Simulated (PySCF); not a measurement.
**CH₉ClSi₃: NMR shifts at several levels of theory**

Aim: compute the NMR shifts of CH₉ClSi₃ (`[SiH3][SiH]([SiH3])CCl`) at several levels, and see how far they spread and what each costs.

The runs use PySCF 2.14.0, with density-fitted response routines of our own; the level of theory stands in each step. All values are computed, except where a source is named. Atoms are numbered from 0 throughout.

## 1. The molecule as given

14 atoms, charge 0, multiplicity 1; geometry from: GFN2-xTB. The atoms were then displaced at random by about 0.01 Å, so the start is not that level's minimum.

Bonds of the start (Å): Si0–Si1 2.30, Si1–Si2 2.31, Si1–C3 1.92, C3–Cl4 1.82, Si0–H5 1.48, Si0–H6 1.49, Si0–H7 1.45, Si1–H8 1.46, Si2–H9 1.48, Si2–H10 1.46, Si2–H11 1.48, C3–H12 1.04, C3–H13 1.10.

## 2. Relaxing the molecule at PBE0-D3(BJ)/def2-SVP

The job: settings as JSON, then the geometry in Å.

```
{"job": {"xc": "PBE0", "basis": "def2-SVP", "d3": "d3bj", "grid": 1, "shake": 0.01, "kind": "geom"}, "charge": 0, "multiplicity": 1}
Si    -1.983260     0.833900     0.203830
Si     0.040940     0.038540    -0.545620
Si     2.006060     0.981640     0.231330
C      0.135860    -1.827460    -0.100070
Cl    -1.407020    -2.619490    -0.665190
H     -3.100130     0.704440    -0.763000
H     -1.874390     2.293980     0.474410
H     -2.415930     0.228080     1.443300
H      0.081340     0.017230    -2.001740
H      2.036200     1.114320     1.710050
H      2.183300     2.330640    -0.294080
H      3.250880     0.246090    -0.096040
H      0.892960    -2.350070    -0.586850
H      0.146040    -2.006910     0.981900
```

Run with:

```bash
OMP_NUM_THREADS=1 python probes_run.py task.json out
```

One launch serves the whole session: the jobs run in the order shown.

The program printed:

```text
step   0  E = -1371.17040367  max force = 0.048355
step   1  E = -1371.17954094  max force = 0.009129
step   2  E = -1371.18017733  max force = 0.002248
step   3  E = -1371.18031719  max force = 0.001030
step   4  E = -1371.18037085  max force = 0.001279
step   5  E = -1371.18045816  max force = 0.000917
step   6  E = -1371.18050508  max force = 0.000619
step   7  E = -1371.18054133  max force = 0.000401
step   8  E = -1371.18056259  max force = 0.000572
step   9  E = -1371.18058001  max force = 0.000569
step  10  E = -1371.18059130  max force = 0.000476
step  11  E = -1371.18059740  max force = 0.000291
optimisation converged
```

It took 76 s on 1 thread of Arm Neoverse V2, shared host; peak memory 0.57 GiB.

Step by step:

```csv
step,energy from step 0 (eV),largest force component (eV/Å)
0,0.0000,2.4865
1,-0.2486,0.4694
2,-0.2660,0.1156
3,-0.2698,0.0530
4,-0.2712,0.0658
5,-0.2736,0.0472
6,-0.2749,0.0318
7,-0.2759,0.0206
8,-0.2764,0.0294
9,-0.2769,0.0293
10,-0.2772,0.0245
11,-0.2774,0.0150
```

Close pairs (by a distance rule), those that changed most:

```csv
bond,before (Å),after (Å),change (Å)
C3–H12,1.041,1.099,+0.059
Si0–H7,1.446,1.496,+0.050
Si0–Si1,2.300,2.346,+0.045
Si1–H8,1.457,1.496,+0.039
Si2–H10,1.459,1.495,+0.037
Si1–Si2,2.314,2.348,+0.034
C3–Cl4,1.824,1.793,-0.031
Si1–C3,1.921,1.904,-0.016
```

The end geometry stands in the next job.

```csv
at the end point,value
point group (found at 0.08 Å tolerance),C1
"rotational constants (GHz, main isotopes)","2.253, 1.062, 0.770"
dipole moment (D),1.38
```

## 3. NMR shieldings: PBE0/pcSseg-1

The job: settings as JSON, then the geometry in Å.

```
{"job": {"kind": "nmr", "xc": "PBE0", "basis": "pcSseg-1", "pop": false}, "charge": 0, "multiplicity": 1}
Si    -1.874641     0.960511     0.175280
Si     0.082532    -0.047811    -0.633566
Si     1.969663     0.953376     0.340824
C      0.021774    -1.890884    -0.158322
Cl    -1.531923    -2.603879    -0.700221
H     -3.070224     0.584957    -0.635062
H     -1.723772     2.449117     0.156022
H     -2.074542     0.524952     1.592596
H      0.159637     0.061009    -2.123874
H      1.843584     0.905716     1.831307
H      2.065781     2.382737    -0.087038
H      3.227967     0.244429    -0.051366
H      0.836383    -2.463688    -0.624090
H      0.087098    -2.024153     0.931442
```

Method: GIAO PBE0/pcSseg-1 NMR shielding, non-relativistic, gas phase.

The program printed:

```text
coarse grid: 13168 points
cycle   1  E = -1371.5209304189  dE = -1.201e-01  |g| = 2.078e-01  |ddm| = 3.243e+00
cycle   2  E = -1371.5261788814  dE = -5.248e-03  |g| = 1.662e-01  |ddm| = 5.366e-01
cycle   3  E = -1371.5332190188  dE = -7.040e-03  |g| = 3.488e-02  |ddm| = 2.837e-01
cycle   4  E = -1371.5334623186  dE = -2.433e-04  |g| = 1.495e-02  |ddm| = 4.692e-02
cycle   5  E = -1371.5335169970  dE = -5.468e-05  |g| = 3.940e-03  |ddm| = 1.577e-02
cycle   6  E = -1371.5335211380  dE = -4.141e-06  |g| = 7.713e-04  |ddm| = 4.873e-03
final grid: 107080 points
cycle   7  E = -1371.5598010387  dE = -1.563e-05  |g| = 5.014e-03  |ddm| = 1.432e-02
cycle   8  E = -1371.5597973234  dE =  3.715e-06  |g| = 5.854e-03  |ddm| = 8.629e-03
cycle   9  E = -1371.5598059552  dE = -8.632e-06  |g| = 9.272e-04  |ddm| = 5.488e-03
cycle  10  E = -1371.5598061422  dE = -1.870e-07  |g| = 1.415e-04  |ddm| = 1.081e-03
cycle  11  E = -1371.5598061474  dE = -5.179e-09  |g| = 2.234e-05  |ddm| = 2.155e-04
cycle  12  E = -1371.5598061475  dE = -1.305e-10  |g| = 5.146e-06  |ddm| = 3.498e-05
converged SCF energy = -1371.5598061475

GIAO shielding tensors (ppm)
atom      isotropic    diamagn.    paramagn.     s11        s22        s33       span
  0 Si     456.745     879.663    -422.918    451.041    454.514    464.678     13.637
  1 Si     416.497     881.085    -464.588    373.696    400.376    475.418    101.722
  2 Si     459.763     880.159    -420.396    454.087    456.806    468.395     14.308
  3 C      153.005     252.799     -99.794    128.213    139.360    191.443     63.231
  4 Cl     873.458    1146.154    -272.696    758.284    781.930   1080.158    321.874
  5 H       27.310      28.168      -0.858     23.375     26.035     32.521      9.145
  6 H       27.864      28.743      -0.879     24.338     25.878     33.376      9.037
  7 H       27.736      28.821      -1.085     24.779     25.814     32.615      7.836
  8 H       27.162      29.457      -2.295     24.033     25.456     31.997      7.964
  9 H       27.813      29.097      -1.284     24.518     26.245     32.676      8.158
 10 H       27.768      28.706      -0.938     24.373     25.589     33.342      8.969
 11 H       27.678      28.684      -1.006     24.088     25.618     33.328      9.240
 12 H       28.131      29.691      -1.560     21.691     27.987     34.715     13.025
 13 H       28.515      30.852      -2.337     22.793     28.212     34.541     11.747
```

It took 13 s on 1 thread of Arm Neoverse V2, shared host; peak memory 0.88 GiB.

The references, computed at this level on geometries of the same kind, shield at (ppm): ¹H TMS 31.27, ¹³C TMS 184.4, ²⁹Si TMS 352.0, ³⁵Cl HCl 943. Their shielding less the atom's gives the shift. The references are single molecules in the gas phase. Atoms listed in one row are averaged.

```csv
atoms,environment,σ (ppm),δ (ppm),δ scaled to CDCl3
C3,sp3 CH2 bonded to Cl and Si,153.0,31.4,30.0
H8,"hydrogen on a silicon bonded to C, 2 Si",27.16,4.11,–
"H5, H6, H7, H9, H10, H11",hydrogen on a silicon bonded to Si,27.69,3.57,–
"H12, H13",hydrogen on an sp3 CH2 bonded to Cl and Si,28.32,2.94,3.01
Si1,"silicon bonded to C, 2 Si, H",416.5,-64.5,–
"Si0, Si2","silicon bonded to Si, 3 H",458.3,-106.3,–
Cl4,chlorine bonded to C,873,70,–
```

The scaled column applies a straight-line fit of computed shieldings to shifts measured in CDCl3, with any fitted terms for Cl, Br or S neighbours (root-mean-square error 0.21 ppm for H, 2.0 ppm for C).

## 4. Nuclear shieldings: mPW1PW91/pcSseg-1

Same as in step 3 but for these lines:

```diff
@@ -1,2 +1,2 @@
-{"job": {"kind": "nmr", "xc": "PBE0", "basis": "pcSseg-1", "pop": false}, "charge": 0, "multiplicity": 1}
+{"job": {"kind": "nmr", "xc": "mPW1PW91", "basis": "pcSseg-1", "pop": false}, "charge": 0, "multiplicity": 1}
 Si    -1.874641     0.960511     0.175280
```

With the program's defaults for keys left out, this is: GIAO mPW1PW91/pcSseg-1 NMR shielding, non-relativistic, gas phase.

The program printed:

```text
coarse grid: 13168 points
cycle   1  E = -1372.1453266397  dE = -1.228e-01  |g| = 2.083e-01  |ddm| = 3.242e+00
cycle   2  E = -1372.1506798371  dE = -5.353e-03  |g| = 1.710e-01  |ddm| = 5.492e-01
cycle   3  E = -1372.1581504451  dE = -7.471e-03  |g| = 3.372e-02  |ddm| = 2.870e-01
cycle   4  E = -1372.1583692366  dE = -2.188e-04  |g| = 1.554e-02  |ddm| = 4.517e-02
cycle   5  E = -1372.1584288289  dE = -5.959e-05  |g| = 3.891e-03  |ddm| = 1.619e-02
cycle   6  E = -1372.1584328766  dE = -4.048e-06  |g| = 7.572e-04  |ddm| = 4.830e-03
final grid: 107080 points
cycle   7  E = -1372.1811687085  dE = -1.391e-05  |g| = 3.491e-03  |ddm| = 1.389e-02
cycle   8  E = -1372.1811672722  dE =  1.436e-06  |g| = 3.930e-03  |ddm| = 6.385e-03
cycle   9  E = -1372.1811711619  dE = -3.890e-06  |g| = 6.385e-04  |ddm| = 3.759e-03
cycle  10  E = -1372.1811712521  dE = -9.016e-08  |g| = 1.303e-04  |ddm| = 7.747e-04
cycle  11  E = -1372.1811712566  dE = -4.527e-09  |g| = 1.739e-05  |ddm| = 1.943e-04
cycle  12  E = -1372.1811712567  dE = -8.890e-11  |g| = 4.177e-06  |ddm| = 2.962e-05
converged SCF energy = -1372.1811712567

GIAO shielding tensors (ppm)
atom      isotropic    diamagn.    paramagn.     s11        s22        s33       span
  0 Si     453.547     879.743    -426.196    448.006    451.207    461.430     13.424
  1 Si     414.124     881.266    -467.141    371.635    398.437    472.301    100.666
  2 Si     456.335     880.228    -423.893    450.703    453.340    464.963     14.260
  3 C      151.993     252.931    -100.938    127.141    138.338    190.501     63.361
  4 Cl     872.371    1146.366    -273.995    756.431    780.273   1080.409    323.978
  5 H       27.390      28.243      -0.853     23.479     26.127     32.563      9.084
  6 H       27.936      28.828      -0.892     24.428     25.961     33.420      8.993
  7 H       27.809      28.924      -1.115     24.865     25.904     32.659      7.794
  8 H       27.251      29.560      -2.309     24.123     25.561     32.068      7.945
  9 H       27.887      29.193      -1.307     24.612     26.325     32.722      8.111
 10 H       27.842      28.784      -0.942     24.468     25.674     33.385      8.918
 11 H       27.754      28.758      -1.004     24.187     25.709     33.366      9.178
 12 H       28.193      29.740      -1.547     21.789     28.045     34.746     12.956
 13 H       28.570      30.938      -2.368     22.884     28.255     34.570     11.686
```

Run time: 13 s. Hardware: 1 thread of Arm Neoverse V2, shared host; peak memory 0.87 GiB.

In short: δ C3 31.6, Si1 -63.3, Si0 -104.1, Cl4 67, H8 4.07, H5 3.55 ppm (means over like atoms).

## 5. Shielding tensors: WP04/pcSseg-1

Same as in step 4 but for these lines:

```diff
@@ -1,2 +1,2 @@
-{"job": {"kind": "nmr", "xc": "mPW1PW91", "basis": "pcSseg-1", "pop": false}, "charge": 0, "multiplicity": 1}
+{"job": {"kind": "nmr", "xc": "WP04", "basis": "pcSseg-1", "pop": false}, "charge": 0, "multiplicity": 1}
 Si    -1.874641     0.960511     0.175280
```

With the program's defaults for keys left out, this is: GIAO WP04/pcSseg-1 NMR shielding, non-relativistic, gas phase.

The program printed:

```text
coarse grid: 13168 points
cycle   1  E = -1387.3118649496  dE = -1.951e-01  |g| = 4.269e-01  |ddm| = 3.332e+00
cycle   2  E = -1387.3175564631  dE = -5.692e-03  |g| = 3.664e-01  |ddm| = 9.159e-01
cycle   3  E = -1387.3472023182  dE = -2.965e-02  |g| = 6.950e-02  |ddm| = 4.955e-01
cycle   4  E = -1387.3482826096  dE = -1.080e-03  |g| = 2.470e-02  |ddm| = 8.539e-02
cycle   5  E = -1387.3484243475  dE = -1.417e-04  |g| = 8.117e-03  |ddm| = 2.974e-02
cycle   6  E = -1387.3484406301  dE = -1.628e-05  |g| = 1.269e-03  |ddm| = 9.438e-03
cycle   7  E = -1387.3484411935  dE = -5.634e-07  |g| = 2.101e-04  |ddm| = 2.062e-03
final grid: 107080 points
cycle   8  E = -1387.3762085586  dE = -1.435e-05  |g| = 4.504e-03  |ddm| = 1.745e-02
cycle   9  E = -1387.3762024353  dE =  6.123e-06  |g| = 6.387e-03  |ddm| = 8.809e-03
cycle  10  E = -1387.3762129931  dE = -1.056e-05  |g| = 8.975e-04  |ddm| = 6.030e-03
cycle  11  E = -1387.3762131770  dE = -1.839e-07  |g| = 1.049e-04  |ddm| = 1.027e-03
cycle  12  E = -1387.3762131803  dE = -3.378e-09  |g| = 2.906e-05  |ddm| = 1.893e-04
cycle  13  E = -1387.3762131806  dE = -2.942e-10  |g| = 6.609e-06  |ddm| = 5.051e-05
converged SCF energy = -1387.3762131806

GIAO shielding tensors (ppm)
atom      isotropic    diamagn.    paramagn.     s11        s22        s33       span
  0 Si     425.224     882.040    -456.817    419.222    419.956    436.493     17.271
  1 Si     385.783     884.379    -498.596    347.273    376.593    433.485     86.212
  2 Si     427.848     882.429    -454.581    420.990    422.512    440.041     19.051
  3 C      135.621     254.484    -118.864    107.447    122.593    176.822     69.375
  4 Cl     836.707    1150.385    -313.678    700.803    722.616   1086.703    385.900
  5 H       28.162      29.179      -1.017     24.581     27.061     32.844      8.263
  6 H       28.650      29.926      -1.276     25.436     26.800     33.715      8.278
  7 H       28.541      30.399      -1.858     25.832     26.829     32.961      7.129
  8 H       28.092      30.642      -2.551     25.120     26.591     32.564      7.443
  9 H       28.623      30.598      -1.975     25.641     27.162     33.067      7.426
 10 H       28.572      29.777      -1.205     25.512     26.549     33.654      8.142
 11 H       28.495      29.655      -1.160     25.251     26.620     33.615      8.363
 12 H       28.521      30.015      -1.495     22.632     28.323     34.608     11.977
 13 H       28.839      31.975      -3.136     23.606     28.428     34.483     10.878
```

It took 12 s on 1 thread of Arm Neoverse V2, shared host; peak memory 0.88 GiB.

Key values: δ C3 36.8, Si1 -47.1, Si0 -87.8, Cl4 64, H8 3.47, H5 3.06 ppm (means over like atoms).

## 6. Shielding tensors: B97-2/pcSseg-1

Same as in step 5 but for these lines:

```diff
@@ -1,2 +1,2 @@
-{"job": {"kind": "nmr", "xc": "WP04", "basis": "pcSseg-1", "pop": false}, "charge": 0, "multiplicity": 1}
+{"job": {"kind": "nmr", "xc": "B97-2", "basis": "pcSseg-1", "pop": false}, "charge": 0, "multiplicity": 1}
 Si    -1.874641     0.960511     0.175280
```

Method: GIAO B97-2/pcSseg-1 NMR shielding, non-relativistic, gas phase.

The program printed:

```text
coarse grid: 13168 points
cycle   1  E = -1372.1698660775  dE = -1.308e-01  |g| = 2.113e-01  |ddm| = 3.249e+00
cycle   2  E = -1372.1745011902  dE = -4.635e-03  |g| = 1.871e-01  |ddm| = 5.915e-01
cycle   3  E = -1372.1836044086  dE = -9.103e-03  |g| = 3.152e-02  |ddm| = 3.112e-01
cycle   4  E = -1372.1837880974  dE = -1.837e-04  |g| = 1.665e-02  |ddm| = 4.464e-02
cycle   5  E = -1372.1838584181  dE = -7.032e-05  |g| = 3.848e-03  |ddm| = 1.739e-02
cycle   6  E = -1372.1838624366  dE = -4.018e-06  |g| = 7.696e-04  |ddm| = 4.927e-03
final grid: 107080 points
cycle   7  E = -1372.1946213874  dE = -3.079e-05  |g| = 6.593e-03  |ddm| = 1.903e-02
cycle   8  E = -1372.1946217818  dE = -3.943e-07  |g| = 4.430e-03  |ddm| = 9.938e-03
cycle   9  E = -1372.1946251926  dE = -3.411e-06  |g| = 1.230e-03  |ddm| = 6.410e-03
cycle  10  E = -1372.1946255650  dE = -3.724e-07  |g| = 2.701e-04  |ddm| = 1.508e-03
cycle  11  E = -1372.1946255849  dE = -1.993e-08  |g| = 2.734e-05  |ddm| = 2.890e-04
cycle  12  E = -1372.1946255851  dE = -1.503e-10  |g| = 8.786e-06  |ddm| = 3.993e-05
converged SCF energy = -1372.1946255851

GIAO shielding tensors (ppm)
atom      isotropic    diamagn.    paramagn.     s11        s22        s33       span
  0 Si     457.777     879.819    -422.042    452.449    455.157    465.725     13.276
  1 Si     418.830     881.392    -462.563    377.613    403.458    475.418     97.805
  2 Si     460.847     880.308    -419.461    455.330    457.735    469.476     14.146
  3 C      151.723     252.722    -100.999    126.818    138.278    190.074     63.256
  4 Cl     870.768    1146.747    -275.979    754.388    776.895   1081.022    326.634
  5 H       27.495      28.403      -0.907     23.635     26.256     32.596      8.961
  6 H       28.036      28.992      -0.956     24.576     26.080     33.452      8.876
  7 H       27.910      29.117      -1.207     25.009     26.027     32.693      7.685
  8 H       27.370      29.700      -2.329     24.271     25.708     32.132      7.861
  9 H       27.987      29.385      -1.398     24.756     26.442     32.763      8.007
 10 H       27.942      28.944      -1.002     24.615     25.798     33.414      8.800
 11 H       27.854      28.911      -1.057     24.337     25.830     33.397      9.060
 12 H       28.233      29.760      -1.528     21.878     28.099     34.721     12.843
 13 H       28.609      31.024      -2.415     22.964     28.303     34.560     11.596
```

Wall time 13 s (1 thread of Arm Neoverse V2, shared host); peak memory 0.87 GiB.

This run: δ C3 32.0, Si1 -61.4, Si0 -101.9, Cl4 67, H8 4.00, H5 3.50 ppm (means over like atoms).

## 7. Shielding tensors: BHandHLYP/pcSseg-1

Same as in step 6 but for these lines:

```diff
@@ -1,2 +1,2 @@
-{"job": {"kind": "nmr", "xc": "B97-2", "basis": "pcSseg-1", "pop": false}, "charge": 0, "multiplicity": 1}
+{"job": {"kind": "nmr", "xc": "BHandHLYP", "basis": "pcSseg-1", "pop": false}, "charge": 0, "multiplicity": 1}
 Si    -1.874641     0.960511     0.175280
```

Method: GIAO BHandHLYP/pcSseg-1 NMR shielding, non-relativistic, gas phase.

The program printed:

```text
coarse grid: 13168 points
cycle   1  E = -1372.0510956358  dE = -1.162e-01  |g| = 2.635e-01  |ddm| = 3.180e+00
cycle   2  E = -1372.0677166697  dE = -1.662e-02  |g| = 1.915e-01  |ddm| = 5.874e-01
cycle   3  E = -1372.0768989629  dE = -9.182e-03  |g| = 4.463e-02  |ddm| = 2.661e-01
cycle   4  E = -1372.0774224976  dE = -5.235e-04  |g| = 1.619e-02  |ddm| = 6.003e-02
cycle   5  E = -1372.0774908639  dE = -6.837e-05  |g| = 2.541e-03  |ddm| = 1.758e-02
cycle   6  E = -1372.0774926421  dE = -1.778e-06  |g| = 4.944e-04  |ddm| = 3.717e-03
final grid: 107080 points
cycle   7  E = -1372.0919817569  dE = -4.655e-06  |g| = 1.723e-03  |ddm| = 8.597e-03
cycle   8  E = -1372.0919817946  dE = -3.775e-08  |g| = 1.674e-03  |ddm| = 2.828e-03
cycle   9  E = -1372.0919824868  dE = -6.922e-07  |g| = 1.566e-04  |ddm| = 1.537e-03
cycle  10  E = -1372.0919824927  dE = -5.921e-09  |g| = 3.549e-05  |ddm| = 2.071e-04
cycle  11  E = -1372.0919824931  dE = -4.165e-10  |g| = 8.048e-06  |ddm| = 6.204e-05
converged SCF energy = -1372.0919824931

GIAO shielding tensors (ppm)
atom      isotropic    diamagn.    paramagn.     s11        s22        s33       span
  0 Si     457.506     878.530    -421.024    452.692    454.719    465.107     12.415
  1 Si     415.786     880.040    -464.254    374.844    401.042    471.473     96.629
  2 Si     460.685     879.049    -418.364    455.085    457.753    469.216     14.131
  3 C      153.481     252.420     -98.939    129.473    139.701    191.270     61.797
  4 Cl     898.265    1146.393    -248.127    793.884    812.210   1088.701    294.816
  5 H       27.643      28.420      -0.777     23.751     26.422     32.756      9.006
  6 H       28.178      29.031      -0.853     24.689     26.193     33.651      8.963
  7 H       28.054      29.169      -1.114     25.122     26.184     32.857      7.735
  8 H       27.567      29.665      -2.097     24.415     25.892     32.395      7.980
  9 H       28.144      29.448      -1.305     24.895     26.579     32.957      8.063
 10 H       28.093      28.985      -0.893     24.756     25.922     33.601      8.845
 11 H       28.010      28.955      -0.945     24.472     25.984     33.573      9.100
 12 H       28.405      29.844      -1.439     22.039     28.139     35.037     12.998
 13 H       28.792      31.123      -2.331     23.143     28.348     34.885     11.742
```

It took 13 s on 1 thread of Arm Neoverse V2, shared host; peak memory 0.88 GiB.

In short: δ C3 30.5, Si1 -57.4, Si0 -100.7, Cl4 43, H8 3.88, H5 3.42 ppm (means over like atoms).

## 8. Nuclear shieldings: CAM-B3LYP/pcSseg-1

Same as in step 7 but for these lines:

```diff
@@ -1,2 +1,2 @@
-{"job": {"kind": "nmr", "xc": "BHandHLYP", "basis": "pcSseg-1", "pop": false}, "charge": 0, "multiplicity": 1}
+{"job": {"kind": "nmr", "xc": "CAM-B3LYP", "basis": "pcSseg-1", "pop": false}, "charge": 0, "multiplicity": 1}
 Si    -1.874641     0.960511     0.175280
```

Method: GIAO CAM-B3LYP/pcSseg-1 NMR shielding, non-relativistic, gas phase.

The program printed:

```text
coarse grid: 13168 points
cycle   1  E = -1372.0878524089  dE = -1.216e-01  |g| = 2.664e-01  |ddm| = 3.198e+00
cycle   2  E = -1372.1022650524  dE = -1.441e-02  |g| = 2.121e-01  |ddm| = 6.124e-01
cycle   3  E = -1372.1129514316  dE = -1.069e-02  |g| = 4.211e-02  |ddm| = 2.685e-01
cycle   4  E = -1372.1133797818  dE = -4.284e-04  |g| = 1.788e-02  |ddm| = 5.699e-02
cycle   5  E = -1372.1134611103  dE = -8.133e-05  |g| = 3.229e-03  |ddm| = 1.917e-02
cycle   6  E = -1372.1134640336  dE = -2.923e-06  |g| = 5.937e-04  |ddm| = 5.029e-03
final grid: 107080 points
cycle   7  E = -1372.1357145360  dE = -6.708e-06  |g| = 2.073e-03  |ddm| = 8.364e-03
cycle   8  E = -1372.1357144612  dE =  7.477e-08  |g| = 2.089e-03  |ddm| = 3.072e-03
cycle   9  E = -1372.1357155110  dE = -1.050e-06  |g| = 2.192e-04  |ddm| = 1.740e-03
cycle  10  E = -1372.1357155207  dE = -9.701e-09  |g| = 3.865e-05  |ddm| = 2.423e-04
cycle  11  E = -1372.1357155212  dE = -4.507e-10  |g| = 7.930e-06  |ddm| = 7.276e-05
converged SCF energy = -1372.1357155212

GIAO shielding tensors (ppm)
atom      isotropic    diamagn.    paramagn.     s11        s22        s33       span
  0 Si     448.561     879.402    -430.841    442.873    445.751    457.060     14.187
  1 Si     404.591     880.891    -476.300    361.322    389.019    463.433    102.111
  2 Si     451.946     879.872    -427.926    445.942    448.659    461.236     15.294
  3 C      151.821     252.367    -100.546    127.684    137.834    189.945     62.262
  4 Cl     879.077    1146.528    -267.451    766.277    786.749   1084.206    317.929
  5 H       27.479      28.312      -0.833     23.606     26.271     32.559      8.954
  6 H       28.014      28.935      -0.921     24.552     26.056     33.434      8.882
  7 H       27.898      29.138      -1.240     25.000     26.031     32.662      7.661
  8 H       27.373      29.563      -2.190     24.290     25.702     32.128      7.838
  9 H       27.987      29.388      -1.402     24.762     26.448     32.750      7.988
 10 H       27.935      28.868      -0.933     24.619     25.789     33.396      8.777
 11 H       27.855      28.816      -0.961     24.337     25.849     33.377      9.040
 12 H       28.307      29.779      -1.472     21.964     28.150     34.807     12.843
 13 H       28.679      31.147      -2.468     23.036     28.335     34.665     11.629
```

It took 18 s on 1 thread of Arm Neoverse V2, shared host; peak memory 0.9 GiB.

Key values: δ C3 30.6, Si1 -61.2, Si0 -106.8, Cl4 60, H8 3.95, H5 3.47 ppm (means over like atoms).

(Part 1 of 2 ends here.)
